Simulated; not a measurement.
# C: which structure is lowest, part 2 of 4

Aim: relax 2 candidate structures of C by the same steps and rank them by energy.

DFT PBE, scalar-relativistic, plane waves, PAW. Earlier steps stand in the parts before.

## 3. Rough relaxation on the coarse mesh (candidate A)

input.yaml, as its differences from that of step 2:

```diff
@@ -23 +23,6 @@
   eigenvalues: true
+relax:
+  adjacent_minimum: "off"
+  f_tol: 0.04
+  max_steps: 70
+  cell: { stress_tol: 0.4 }
```

Output:

```text
Warning: RAYON_NUM_THREADS=1 ignored (pool sized by the plan → 1); use --threads N
Engine: dft, x86_64-unknown-linux-gnu
Pseudopotentials: kind: paw
Pseudopotential: C, paw, valence charge 4, recommended cutoff 420 eV (normal), C.paw
Functional definition: PBE
  parameter kappa = 0.804
  parameter beta = 0.06672455060314922
  exchange = pbe_x(kappa = kappa, mu = beta*pi^2/3)
  correlation = pbe_c(beta = beta)
Crystal: 4 atoms, lattice volume = 50.697 Å³
Basis set: ecut = 420 eV, 1021 PW (Γ), exchange–correlation on 50×50×50 points (8 copies of the dense FFT grid, shifted against one another)
Bands: 12, of which v1, the nominal top of the filled ones, is band 8 counted from 1 (7 counted from 0)
Symmetry: 12 space group operations
Space group: P213 (ITA 198), of the structure as read, at distance tolerance 3.7e-5 Å
k-points: 24 of 216 (time reversal used)
Non-local potential: C, projectors of the file, l = 0: 2, l = 1: 2, l = 2: 1
PAW form: soft (Blöchl's): semilocal exchange-correlation on the pseudo side does not see the compensation charge
PAW one-centre angular grid: C, 110 points (default); XC on 64 Gauss nodes
Initial density: superposition of atomic densities (neutral atoms: chi_scale 0, normalization atom), corrected by the library's trained network
Initial wavefunctions: pseudopotential atomic-orbital guess
Functional: x = pbe(κ = 0.804, μ = 0.2195149727645171), c = pbe(β = 0.06672455060314922)
SCF iter   1: F=—  HF=-982.935997 eV  |F-HF|=—  |Δ(HF+E_count)|=         —  Δρ=1.53e-3  dr2=7.10e-4  ethr=1.77e-3  ⟨swp⟩=3.4  Hψ=1235  notcnv=0
preconditioner: auto → none  [metal: Δε(μ)=0.034 eV  Ē_g=6.836 eV  σ=0.100 eV  W_gap=0.18  n_scr=6 (ndim 8)  ℏωp=20.9 eV  f_vac=0.000  D(μ)=2.93/eV (n_scr^D=26)  sad-step TF]
SCF iter   2: F=—  HF=-982.933462 eV  |F-HF|=—  |Δ(HF+E_count)|=   2.54e-3  Δρ=9.05e-4  dr2=2.62e-4  ethr=4.44e-6  ⟨swp⟩=2.0  Hψ=641  notcnv=0
SCF iter   3: F=—  HF=-982.933770 eV  |F-HF|=—  |Δ(HF+E_count)|=   3.07e-4  Δρ=2.64e-4  dr2=2.67e-5  ethr=1.64e-6  ⟨swp⟩=2.0  Hψ=477  notcnv=0
SCF iter   4: F=—  HF=-982.933763 eV  |F-HF|=—  |Δ(HF+E_count)|=   6.99e-6  Δρ=7.10e-5  dr2=1.40e-6  ethr=1.67e-7  ⟨swp⟩=2.0  Hψ=472  notcnv=0
iter 5 did not close the SCF: its close was put off for the readings that it lacked (scf_convergence_deferred on its scf_iter line)
SCF iter   5: F=-982.933763 eV  HF=-982.933763 eV  |F-HF|=6.21e-8  |Δ(HF+E_count)|=   6.96e-7  Δρ=1.13e-5  dr2=1.68e-8  ethr=8.77e-9  ⟨swp⟩=2.8  Hψ=470  notcnv=0
SCF iter   6: F=-982.933763 eV  HF=-982.933763 eV  |F-HF|=7.82e-10  |Δ(HF+E_count)|=   6.68e-8  Δρ=2.30e-6  dr2=2.02e-9  ethr=1.05e-10  ⟨swp⟩=1.0  Hψ=870  notcnv=0
SCF 1 converged in 6 iterations: F = -982.933763 eV  dr2 = 2.02e-9
relax step   1: F+E_penalty+E_count = -982.93376336 eV  Δ(F+E_penalty+E_count) = +0.000e0 eV  max|allowed force component| = 7.461e-1 eV/Å  Δτ_max = 0.0000 Å  P = -31.156 GPa  Ω = 50.697 Å³  (6 SCF iters, dr2 threshold 1.00e-7 eV, accepted)
Crystal: 4 atoms, lattice volume = 43.573 Å³
Basis set: ecut = 420 eV, 847 PW (Γ), exchange–correlation on 50×50×50 points (8 copies of the dense FFT grid, shifted against one another)
Initial density: handed on by an earlier stage of this run
Initial wavefunctions: those handed on with the density
iter 1 solved again at ethr=1.77e-4 eV; its pass at ethr=3.10e-3 eV (dr2=2.84e-2 eV) is discarded
SCF iter   1: F=—  HF=-984.918335 eV  |F-HF|=—  |Δ(HF+E_count)|=         —  Δρ=1.09e-2  dr2=2.85e-2  ethr=1.77e-4  ⟨swp⟩=1.0  Hψ=2207  notcnv=0
preconditioner: auto → none  [insulator: Δε(μ)=0.246 eV  Ē_g=7.537 eV  σ=0.100 eV  W_gap=0.68  n_scr=6 (ndim 8)  ℏωp=22.5 eV  f_vac=0.000  D(μ)=1.67/eV (n_scr^D=18)  ε∞_Penn≈9.9]
SCF iter   2: F=—  HF=-984.913457 eV  |F-HF|=—  |Δ(HF+E_count)|=   4.88e-3  Δρ=3.88e-3  dr2=3.36e-3  ethr=1.77e-4  ⟨swp⟩=1.9  Hψ=448  notcnv=0
SCF iter   3: F=—  HF=-984.913751 eV  |F-HF|=—  |Δ(HF+E_count)|=   2.94e-4  Δρ=7.55e-4  dr2=1.24e-4  ethr=2.10e-5  ⟨swp⟩=2.0  Hψ=463  notcnv=0
SCF iter   4: F=—  HF=-984.913810 eV  |F-HF|=—  |Δ(HF+E_count)|=   5.89e-5  Δρ=4.88e-5  dr2=5.13e-7  ethr=7.73e-7  ⟨swp⟩=1.9  Hψ=426  notcnv=0
iter 5 did not close the SCF: its close was put off for the readings that it lacked (scf_convergence_deferred on its scf_iter line)
SCF iter   5: F=-984.913810 eV  HF=-984.913810 eV  |F-HF|=1.25e-8  |Δ(HF+E_count)|=   5.05e-7  Δρ=7.12e-6  dr2=7.53e-9  ethr=3.20e-9  ⟨swp⟩=2.6  Hψ=493  notcnv=0
SCF iter   6: F=-984.913810 eV  HF=-984.913810 eV  |F-HF|=3.31e-11  |Δ(HF+E_count)|=   1.37e-8  Δρ=3.37e-7  dr2=3.48e-11  ethr=4.70e-11  ⟨swp⟩=1.0  Hψ=865  notcnv=0
SCF 2 converged in 6 iterations: F = -984.913810 eV  dr2 = 3.48e-11
relax step   2: F+E_penalty+E_count = -984.91381027 eV  Δ(F+E_penalty+E_count) = -1.980e0 eV  max|allowed force component| = 1.046e0 eV/Å  Δτ_max = 0.0839 Å  P = -33.938 GPa  Ω = 43.573 Å³  energy of the carried Pulay correction = +1.466e-2 eV  (6 SCF iters, dr2 threshold 4.00e-7 eV, accepted)
Crystal: 4 atoms, lattice volume = 37.205 Å³
Basis set: ecut = 420 eV, 739 PW (Γ), exchange–correlation on 50×50×50 points (8 copies of the dense FFT grid, shifted against one another)
iter 1 solved again at ethr=4.19e-4 eV; its pass at ethr=3.10e-3 eV (dr2=6.70e-2 eV) is discarded
SCF iter   1: F=—  HF=-987.210703 eV  |F-HF|=—  |Δ(HF+E_count)|=         —  Δρ=1.82e-2  dr2=6.71e-2  ethr=4.19e-4  ⟨swp⟩=1.0  Hψ=2346  notcnv=0
preconditioner: auto → none  [insulator: Δε(μ)=0.186 eV  Ē_g=8.550 eV  σ=0.100 eV  W_gap=0.54  n_scr=6 (ndim 8)  ℏωp=24.4 eV  f_vac=0.000  D(μ)=1.79/eV (n_scr^D=18)  ε∞_Penn≈9.1]
SCF iter   2: F=—  HF=-987.196062 eV  |F-HF|=—  |Δ(HF+E_count)|=   1.46e-2  Δρ=6.61e-3  dr2=8.65e-3  ethr=4.19e-4  ⟨swp⟩=1.8  Hψ=401  notcnv=0
SCF iter   3: F=—  HF=-987.195492 eV  |F-HF|=—  |Δ(HF+E_count)|=   5.70e-4  Δρ=1.07e-3  dr2=1.95e-4  ethr=5.41e-5  ⟨swp⟩=2.0  Hψ=474  notcnv=0
SCF iter   4: F=—  HF=-987.195572 eV  |F-HF|=—  |Δ(HF+E_count)|=   7.96e-5  Δρ=1.13e-4  dr2=2.22e-6  ethr=1.22e-6  ⟨swp⟩=1.5  Hψ=356  notcnv=0
iter 5 did not close the SCF: its close was put off for the readings that it lacked (scf_convergence_deferred on its scf_iter line)
SCF iter   5: F=-987.195573 eV  HF=-987.195573 eV  |F-HF|=1.86e-8  |Δ(HF+E_count)|=   1.71e-6  Δρ=1.02e-5  dr2=1.23e-8  ethr=1.38e-8  ⟨swp⟩=2.5  Hψ=490  notcnv=0
SCF iter   6: F=-987.195573 eV  HF=-987.195573 eV  |F-HF|=1.12e-10  |Δ(HF+E_count)|=   2.13e-8  Δρ=9.91e-7  dr2=3.23e-10  ethr=7.66e-11  ⟨swp⟩=1.0  Hψ=864  notcnv=0
SCF 3 converged in 6 iterations: F = -987.195573 eV  dr2 = 3.23e-10
relax step   3: F+E_penalty+E_count = -987.19557333 eV  Δ(F+E_penalty+E_count) = -2.282e0 eV  max|allowed force component| = 1.309e0 eV/Å  Δτ_max = 0.1182 Å  P = -35.686 GPa  Ω = 37.205 Å³  energy of the carried Pulay correction = +2.978e-2 eV  (6 SCF iters, dr2 threshold 4.00e-7 eV, accepted)
Crystal: 4 atoms, lattice volume = 32.432 Å³
Basis set: ecut = 420 eV, 619 PW (Γ), exchange–correlation on 50×50×50 points (8 copies of the dense FFT grid, shifted against one another)
iter 1 solved again at ethr=5.95e-4 eV; its pass at ethr=3.10e-3 eV (dr2=9.52e-2 eV) is discarded
SCF iter   1: F=—  HF=-989.921351 eV  |F-HF|=—  |Δ(HF+E_count)|=         —  Δρ=2.40e-2  dr2=9.61e-2  ethr=5.95e-4  ⟨swp⟩=1.0  Hψ=2451  notcnv=0
preconditioner: auto → none  [insulator: Δε(μ)=0.352 eV  Ē_g=9.877 eV  σ=0.100 eV  W_gap=0.96  n_scr=6 (ndim 8)  ℏωp=26.1 eV  f_vac=0.000  D(μ)=0.31/eV (n_scr^D=0)  ε∞_Penn≈8.0]
SCF iter   2: F=—  HF=-989.898572 eV  |F-HF|=—  |Δ(HF+E_count)|=   2.28e-2  Δρ=1.03e-2  dr2=1.66e-2  ethr=5.95e-4  ⟨swp⟩=2.3  Hψ=406  notcnv=0
SCF iter   3: F=—  HF=-989.896126 eV  |F-HF|=—  |Δ(HF+E_count)|=   2.45e-3  Δρ=1.02e-3  dr2=1.23e-4  ethr=1.04e-4  ⟨swp⟩=2.3  Hψ=482  notcnv=0
SCF iter   4: F=—  HF=-989.896197 eV  |F-HF|=—  |Δ(HF+E_count)|=   7.05e-5  Δρ=7.66e-5  dr2=7.77e-7  ethr=7.70e-7  ⟨swp⟩=2.0  Hψ=470  notcnv=0
iter 5 did not close the SCF: its close was put off for the readings that it lacked (scf_convergence_deferred on its scf_iter line)
SCF iter   5: F=-989.896198 eV  HF=-989.896198 eV  |F-HF|=1.81e-8  |Δ(HF+E_count)|=   7.17e-7  Δρ=9.74e-6  dr2=9.11e-9  ethr=4.86e-9  ⟨swp⟩=2.0  Hψ=473  notcnv=0
SCF iter   6: F=-989.896198 eV  HF=-989.896198 eV  |F-HF|=1.41e-10  |Δ(HF+E_count)|=   2.00e-8  Δρ=8.93e-7  dr2=1.66e-10  ethr=5.70e-11  ⟨swp⟩=1.0  Hψ=866  notcnv=0
SCF 4 converged in 6 iterations: F = -989.896198 eV  dr2 = 1.66e-10
relax step   4: F+E_penalty+E_count = -989.89619769 eV  Δ(F+E_penalty+E_count) = -2.701e0 eV  max|allowed force component| = 1.124e0 eV/Å  Δτ_max = 0.1969 Å  P = -42.233 GPa  Ω = 32.432 Å³  energy of the carried Pulay correction = +4.263e-2 eV  (6 SCF iters, dr2 threshold 4.00e-7 eV, accepted)
Crystal: 4 atoms, lattice volume = 27.231 Å³
Basis set: ecut = 420 eV, 515 PW (Γ), exchange–correlation on 50×50×50 points (8 copies of the dense FFT grid, shifted against one another)
iter 1 solved again at ethr=5.20e-4 eV; its pass at ethr=3.10e-3 eV (dr2=8.32e-2 eV) is discarded
SCF iter   1: F=—  HF=-991.831720 eV  |F-HF|=—  |Δ(HF+E_count)|=         —  Δρ=2.19e-2  dr2=8.40e-2  ethr=5.20e-4  ⟨swp⟩=1.0  Hψ=2513  notcnv=0
preconditioner: auto → none  [insulator: Δε(μ)=0.711 eV  Ē_g=11.578 eV  σ=0.100 eV  W_gap=0.71  n_scr=6 (ndim 8)  ℏωp=28.5 eV  f_vac=0.000  D(μ)=1.09/eV (n_scr^D=6)  ε∞_Penn≈7.0]
SCF iter   2: F=—  HF=-991.813960 eV  |F-HF|=—  |Δ(HF+E_count)|=   1.78e-2  Δρ=9.70e-3  dr2=1.55e-2  ethr=5.20e-4  ⟨swp⟩=2.1  Hψ=388  notcnv=0
SCF iter   3: F=—  HF=-991.812146 eV  |F-HF|=—  |Δ(HF+E_count)|=   1.81e-3  Δρ=8.04e-4  dr2=6.99e-5  ethr=9.70e-5  ⟨swp⟩=2.2  Hψ=476  notcnv=0
SCF iter   4: F=—  HF=-991.812207 eV  |F-HF|=—  |Δ(HF+E_count)|=   6.14e-5  Δρ=6.81e-5  dr2=7.53e-7  ethr=4.37e-7  ⟨swp⟩=2.2  Hψ=479  notcnv=0
iter 5 did not close the SCF: its close was put off for the readings that it lacked (scf_convergence_deferred on its scf_iter line)
SCF iter   5: F=-991.812207 eV  HF=-991.812207 eV  |F-HF|=9.66e-10  |Δ(HF+E_count)|=   1.00e-7  Δρ=1.11e-5  dr2=1.51e-8  ethr=4.71e-9  ⟨swp⟩=2.3  Hψ=462  notcnv=0
SCF iter   6: F=-991.812207 eV  HF=-991.812207 eV  |F-HF|=3.37e-10  |Δ(HF+E_count)|=   2.22e-9  Δρ=1.43e-6  dr2=1.41e-10  ethr=9.46e-11  ⟨swp⟩=1.1  Hψ=869  notcnv=0
SCF 5 converged in 6 iterations: F = -991.812207 eV  dr2 = 1.41e-10
relax step   5: F+E_penalty+E_count = -991.81220694 eV  Δ(F+E_penalty+E_count) = -1.916e0 eV  max|allowed force component| = 7.896e-1 eV/Å  Δτ_max = 0.1081 Å  P = -33.233 GPa  Ω = 27.231 Å³  energy of the carried Pulay correction = +5.840e-2 eV  (6 SCF iters, dr2 threshold 4.00e-7 eV, accepted)
Crystal: 4 atoms, lattice volume = 22.509 Å³
Basis set: ecut = 420 eV, 461 PW (Γ), exchange–correlation on 50×50×50 points (8 copies of the dense FFT grid, shifted against one another)
iter 1 solved again at ethr=7.78e-4 eV; its pass at ethr=3.10e-3 eV (dr2=1.25e-1 eV) is discarded
SCF iter   1: F=—  HF=-992.600177 eV  |F-HF|=—  |Δ(HF+E_count)|=         —  Δρ=2.92e-2  dr2=1.25e-1  ethr=7.78e-4  ⟨swp⟩=1.0  Hψ=2533  notcnv=0
preconditioner: auto → none  [insulator: Δε(μ)=0.729 eV  Ē_g=13.637 eV  σ=0.100 eV  W_gap=0.75  n_scr=6 (ndim 8)  ℏωp=31.3 eV  f_vac=0.000  D(μ)=1.22/eV (n_scr^D=6)  ε∞_Penn≈6.3]
SCF iter   2: F=—  HF=-992.572019 eV  |F-HF|=—  |Δ(HF+E_count)|=   2.82e-2  Δρ=1.18e-2  dr2=1.90e-2  ethr=7.78e-4  ⟨swp⟩=3.0  Hψ=496  notcnv=0
SCF iter   3: F=—  HF=-992.570310 eV  |F-HF|=—  |Δ(HF+E_count)|=   1.71e-3  Δρ=1.17e-3  dr2=9.32e-5  ethr=1.19e-4  ⟨swp⟩=2.1  Hψ=482  notcnv=0
SCF iter   4: F=—  HF=-992.570401 eV  |F-HF|=—  |Δ(HF+E_count)|=   9.08e-5  Δρ=3.60e-5  dr2=8.33e-8  ethr=2.50e-9  ⟨swp⟩=5.6  Hψ=1767  notcnv=0
SCF iter   5: F=-992.570401 eV  HF=-992.570401 eV  |F-HF|=3.48e-9  |Δ(HF+E_count)|=   2.12e-8  Δρ=7.21e-6  dr2=2.43e-9  ethr=5.20e-10  ⟨swp⟩=2.0  Hψ=1032  notcnv=0
SCF 6 converged in 5 iterations: F = -992.570401 eV  dr2 = 2.43e-9
relax step   6: F+E_penalty+E_count = -992.57040114 eV  Δ(F+E_penalty+E_count) = -7.582e-1 eV  max|allowed force component| = 3.567e-2 eV/Å  Δτ_max = 0.1054 Å  P = +7.125 GPa  Ω = 22.509 Å³  energy of the carried Pulay correction = +7.452e-2 eV  (5 SCF iters, dr2 threshold 4.00e-7 eV, accepted)
Crystal: 4 atoms, lattice volume = 23.072 Å³
iter 1 solved again at ethr=1.54e-5 eV; its pass at ethr=3.10e-3 eV (dr2=2.46e-3 eV) is discarded
SCF iter   1: F=—  HF=-992.581259 eV  |F-HF|=—  |Δ(HF+E_count)|=         —  Δρ=3.49e-3  dr2=2.11e-3  ethr=1.54e-5  ⟨swp⟩=1.7  Hψ=2076  notcnv=0
preconditioner: auto → none  [insulator: Δε(μ)=0.759 eV  Ē_g=13.408 eV  σ=0.100 eV  W_gap=0.72  n_scr=6 (ndim 8)  ℏωp=30.9 eV  f_vac=0.000  D(μ)=1.13/eV (n_scr^D=6)  ε∞_Penn≈6.3]
SCF iter   2: F=—  HF=-992.580857 eV  |F-HF|=—  |Δ(HF+E_count)|=   4.03e-4  Δρ=1.38e-3  dr2=3.26e-4  ethr=1.32e-5  ⟨swp⟩=1.6  Hψ=338  notcnv=0
SCF iter   3: F=—  HF=-992.580838 eV  |F-HF|=—  |Δ(HF+E_count)|=   1.82e-5  Δρ=1.28e-4  dr2=1.58e-6  ethr=2.04e-6  ⟨swp⟩=2.2  Hψ=481  notcnv=0
SCF iter   4: F=-992.580840 eV  HF=-992.580840 eV  |F-HF|=4.86e-9  |Δ(HF+E_count)|=   1.87e-6  Δρ=1.19e-5  dr2=1.75e-8  ethr=2.50e-9  ⟨swp⟩=5.5  Hψ=1371  notcnv=0
SCF 7 converged in 4 iterations: F = -992.580840 eV  dr2 = 1.75e-8
relax step   7: F+E_penalty+E_count = -992.58084020 eV  Δ(F+E_penalty+E_count) = -1.044e-2 eV  max|allowed force component| = 3.699e-3 eV/Å  Δτ_max = 0.0039 Å  P = -0.180 GPa  Ω = 23.072 Å³  energy of the carried Pulay correction = +7.250e-2 eV  (4 SCF iters, dr2 threshold 4.00e-7 eV, accepted)
Basis set: ecut = 420 eV, 461 PW (Γ), exchange–correlation on 40×40×40 points (8 copies of the dense FFT grid, shifted against one another)
Initial wavefunctions: pseudopotential atomic-orbital guess (no wavefunctions were taken with the density)
iter 1 solved again at ethr=1.43e-7 eV; its pass at ethr=3.10e-3 eV (dr2=2.29e-5 eV) is discarded
SCF iter   1: F=—  HF=-992.567537 eV  |F-HF|=—  |Δ(HF+E_count)|=         —  Δρ=9.09e-4  dr2=1.86e-5  ethr=1.43e-7  ⟨swp⟩=2.8  Hψ=2359  notcnv=0
preconditioner: auto → none  [insulator: Δε(μ)=0.760 eV  Ē_g=13.405 eV  σ=0.100 eV  W_gap=0.72  n_scr=6 (ndim 8)  ℏωp=30.9 eV  f_vac=0.000  D(μ)=1.13/eV (n_scr^D=6)  ε∞_Penn≈6.3]
SCF iter   2: F=—  HF=-992.567540 eV  |F-HF|=—  |Δ(HF+E_count)|=   3.25e-6  Δρ=4.57e-4  dr2=4.41e-6  ethr=1.16e-7  ⟨swp⟩=2.0  Hψ=422  notcnv=0
SCF iter   3: F=—  HF=-992.567571 eV  |F-HF|=—  |Δ(HF+E_count)|=   3.08e-5  Δρ=1.65e-5  dr2=7.96e-9  ethr=2.76e-8  ⟨swp⟩=2.0  Hψ=478  notcnv=0
SCF iter   4: F=—  HF=-992.567567 eV  |F-HF|=—  |Δ(HF+E_count)|=   3.97e-6  Δρ=1.24e-6  dr2=6.57e-11  ethr=1.60e-11  ⟨swp⟩=4.8  Hψ=1070  notcnv=0
SCF iter   5: F=-992.567567 eV  HF=-992.567567 eV  |F-HF|=6.82e-13  |Δ(HF+E_count)|=  9.08e-11  Δρ=9.62e-8  dr2=8.16e-13  ethr=1.00e-12  ⟨swp⟩=1.6  Hψ=863  notcnv=0
SCF 8 converged in 5 iterations: F = -992.567567 eV  dr2 = 8.16e-13
relax step   8: F+E_penalty+E_count = -992.56756690 eV  Δ(F+E_penalty+E_count) = +1.327e-2 eV  max|allowed force component| = 3.698e-3 eV/Å  Δτ_max = 0.0000 Å  P = -0.572 GPa  Ω = 23.072 Å³  stress off target by 5.72e-1 GPa  SCF on the basis re-selected at this cell (its energy is not comparable with the rows above)  (5 SCF iters)
basis re-selected at this cell: Δ(F+E_penalty+E_count) = +1.327e-2 eV, ΔP = -0.392 GPa vs the last step (what re-selecting the basis moved, of the pressure what is left beyond the Pulay correction that the steps carried, after the strain that the cell walked since its last selection, with what the two solves' SCF thresholds leave and, on support functions, any second-order correction that the steps lacked; it is no measure of the basis error at this ecutwfc). The dense FFT grid was sized anew with the basis: this SCF ran on 20×20×20 points, the steps before it on 25×25×25, so part of this shift can come from that change (see relax.cell in the input reference). This SCF's stress stands 5.72e-1 GPa from its target on what of the cell is left free (relax.cell.stress_tol is 4.00e-1 GPa) and its largest allowed force component is 3.70e-3 eV/Å (relax.f_tol is 4.00e-2 eV/Å): not within both, so this SCF does not close the relaxation
Crystal: 4 atoms, lattice volume = 23.025 Å³
iter 1 solved again at ethr=1.10e-7 eV; its pass at ethr=3.10e-3 eV (dr2=1.76e-5 eV) is discarded
SCF iter   1: F=—  HF=-992.568016 eV  |F-HF|=—  |Δ(HF+E_count)|=         —  Δρ=3.01e-4  dr2=1.53e-5  ethr=1.10e-7  ⟨swp⟩=2.1  Hψ=2056  notcnv=0
preconditioner: auto → none  [insulator: Δε(μ)=0.757 eV  Ē_g=13.427 eV  σ=0.100 eV  W_gap=0.72  n_scr=6 (ndim 8)  ℏωp=31.0 eV  f_vac=0.000  D(μ)=1.14/eV (n_scr^D=6)  ε∞_Penn≈6.3]
SCF iter   2: F=—  HF=-992.567942 eV  |F-HF|=—  |Δ(HF+E_count)|=   7.32e-5  Δρ=1.20e-4  dr2=2.37e-6  ethr=9.57e-8  ⟨swp⟩=1.9  Hψ=371  notcnv=0
SCF iter   3: F=-992.567942 eV  HF=-992.567942 eV  |F-HF|=1.17e-8  |Δ(HF+E_count)|=   1.46e-7  Δρ=1.12e-5  dr2=1.07e-8  ethr=2.50e-9  ⟨swp⟩=5.0  Hψ=1357  notcnv=0
SCF 9 converged in 3 iterations: F = -992.567942 eV  dr2 = 1.07e-8
relax step   9: F+E_penalty+E_count = -992.56794234 eV  Δ(F+E_penalty+E_count) = -3.754e-4 eV  max|allowed force component| = 5.049e-4 eV/Å  Δτ_max = 0.0004 Å  P = +0.037 GPa  Ω = 23.025 Å³  energy of the carried Pulay correction = +2.936e-4 eV  (3 SCF iters, dr2 threshold 4.00e-7 eV, accepted)
iter 1 solved again at ethr=1.36e-8 eV; its pass at ethr=3.10e-3 eV (dr2=2.17e-6 eV) is discarded
SCF iter   1: F=—  HF=-992.567895 eV  |F-HF|=—  |Δ(HF+E_count)|=         —  Δρ=1.38e-5  dr2=1.32e-8  ethr=1.36e-8  ⟨swp⟩=3.4  Hψ=2492  notcnv=0
SCF iter   2: F=—  HF=-992.567825 eV  |F-HF|=—  |Δ(HF+E_count)|=   7.02e-5  Δρ=6.93e-6  dr2=3.47e-9  ethr=8.26e-11  ⟨swp⟩=2.0  Hψ=479  notcnv=0
SCF iter   3: F=-992.567825 eV  HF=-992.567825 eV  |F-HF|=7.73e-12  |Δ(HF+E_count)|=   3.99e-9  Δρ=4.97e-7  dr2=1.93e-11  ethr=1.60e-11  ⟨swp⟩=4.5  Hψ=1032  notcnv=0
SCF 10 converged in 3 iterations: F = -992.567825 eV  dr2 = 1.93e-11
relax step  10: F+E_penalty+E_count = -992.56782503 eV  Δ(F+E_penalty+E_count) = +1.173e-4 eV  max|allowed force component| = 5.015e-4 eV/Å  Δτ_max = 0.0000 Å  P = +0.027 GPa  Ω = 23.025 Å³  stress off target by 2.72e-2 GPa  SCF on the basis re-selected at this cell (its energy is not comparable with the rows above)  (3 SCF iters)
basis re-selected at this cell: Δ(F+E_penalty+E_count) = +1.173e-4 eV, ΔP = -0.010 GPa vs the last step (what re-selecting the basis moved, of the pressure what is left beyond the Pulay correction that the steps carried, after the strain that the cell walked since its last selection, with what the two solves' SCF thresholds leave and, on support functions, any second-order correction that the steps lacked; it is no measure of the basis error at this ecutwfc). This SCF's stress stands 2.72e-2 GPa from its target on what of the cell is left free (relax.cell.stress_tol is 4.00e-1 GPa) and its largest allowed force component is 5.02e-4 eV/Å (relax.f_tol is 4.00e-2 eV/Å): within both
SCF converged after 3 iterations
Free energy (F): -992.567825 eV
Harris-Foulkes:  -992.567825 eV  (|F-HF|=7.73e-12)
Internal energy: -992.562143 eV  (E = F + TS)
E sigma→0 (E₀):  -992.564984 eV
Entropy (-TS):   -0.005682 eV (-1.421 meV/atom)
Fermi energy:    15.075119 eV
--- Per-component energies (eV) ---
  E_band       = 81.856186
  E_kinetic    = 350.640702
  E_local      = -179.793011  (includes V_loc(G=0)·N_el)
  E_nonlocal   = 106.933772
  E_hartree    = 32.008427
  E_xc         = -191.213647
  E_vxc        = -237.283339  (∫ρ·V_xc dr)
  E_paw        = -393.721613  (= ΣΔE_a)
  E_vpaw       = -22.658777  (= ΣTr[D̂ρ^β])
  E_aug_tail   = 0.000020  (compensation charges beyond the density's cutoff)
  E_ewald      = -717.416794
  E_smearing   = -0.005682  (= −TS)
  E_closure    = 0.000000  (closes the sum)
  Σ components = -992.567825   (vs F -992.567825, Δ=0.00e0)
--- Forces (eV/Å), atoms counted from 1 ---
  atom   1  C     -0.00050152    -0.00050152    -0.00050152
  atom   2  C      0.00050152     0.00050152    -0.00050152
  atom   3  C     -0.00050152     0.00050152     0.00050152
  atom   4  C      0.00050152    -0.00050152     0.00050152
  max |Σ_I F_I| component: 1.67e-16 eV/Å
--- Stress (GPa, compression-positive) ---
        0.027210      -0.000000       0.000000
       -0.000000       0.027210      -0.000000
        0.000000      -0.000000       0.027210
  P = ⅓ Tr σ = 0.0272 GPa (0.272 kbar)
--- Band table (eV; the first three rows and the last of 24) ---
  k-point 0: bands = ["-8.0836", "3.9792", "3.9792", "3.9792", "9.0048", "9.0048", "9.0048", "17.9074", "17.9074", "18.3716", "18.3716", "18.3716"]
  k-point 1: bands = ["-7.6709", "1.3864", "4.3003", "5.3963", "7.7060", "9.1681", "11.7162", "15.6770", "16.0403", "16.6197", "18.1902", "19.9934"]
  k-point 2: bands = ["-6.4413", "-1.7216", "5.1905", "6.3256", "7.9969", "9.3485", "11.5637", "13.1699", "15.1977", "16.6120", "17.6155", "20.9316"]
  k-point 23: bands = ["1.1903", "1.1903", "1.1903", "1.1903", "5.1282", "5.1282", "5.1282", "5.1282", "23.7542", "23.7542", "23.7542", "23.7542"]
--- Relaxed structure (8 steps of the walk, 8 accepted, 2 SCFs on fresh bases) ---
  F+E_penalty+E_count = -992.56782503 eV   max|allowed force component| = 5.015e-4 eV/Å   (the final SCF, on the basis selected at the relaxed cell)
  cell:  # Å, volume = 23.0251 Å³
    - [2.844899858735189, -1.0271626370065257e-32, 8.217301096052206e-33]
    - [-1.1298789007071783e-32, 2.8448998587351886, 3.099543504248208e-33]
    - [1.1298789007071783e-32, 3.099543504248208e-33, 2.8448998587351886]
  atoms:
    - { symbol: C, position: [0.12500787651940412, 0.1250078765194041, 0.12500787651940412] }
    - { symbol: C, position: [0.3749921234805959, 0.8749921234805957, 0.625007876519404] }
    - { symbol: C, position: [0.6250078765194041, 0.3749921234805958, 0.8749921234805957] }
    - { symbol: C, position: [0.8749921234805961, 0.625007876519404, 0.3749921234805958] }
```

Wall time 13 s (1 thread of an x86-64 CPU, shared host); peak memory 0.38 GiB.

Relaxation path:

| step | energy from step 1 (eV/cell) | largest force component (eV/Å) | pressure (GPa) | volume (Å³) |
| --- | --- | --- | --- | --- |
| 1 | 0.0000 | 0.7461 | -31.16 | 50.70 |
| 2 | -1.9800 | 1.0462 | -33.94 | 43.57 |
| 3 | -4.2618 | 1.3087 | -35.69 | 37.21 |
| 4 | -6.9624 | 1.1240 | -42.23 | 32.43 |
| 5 | -8.8784 | 0.7896 | -33.23 | 27.23 |
| 6 | -9.6366 | 0.0357 | 7.13 | 22.51 |
| 7 | -9.6471 | 0.0037 | -0.18 | 23.07 |
| 8 | -9.6338 | 0.0037 | -0.57 | 23.07 |
| 9 | -9.6342 | 0.0005 | 0.04 | 23.03 |
| 10 | -9.6341 | 0.0005 | 0.03 | 23.03 |

Step 1 is the start. Steps 8, 10 each repeat the geometry before them on a plane-wave basis chosen anew, so the energy can jump there without any move.

|  | before | after | change |
| --- | --- | --- | --- |
| a (Å) | 3.701 | 2.845 | -23.1 % |
| b (Å) | 3.701 | 2.845 | -23.1 % |
| c (Å) | 3.701 | 2.845 | -23.1 % |
| volume (Å³/atom) | 12.67 | 5.76 | -54.6 % |
| shortest distance (Å) | 2.475 | 1.742 | -29.6 % |
| space group (0.01 Å) | P2_13 | P4_332 | changed |

[end of part 2 of 4]
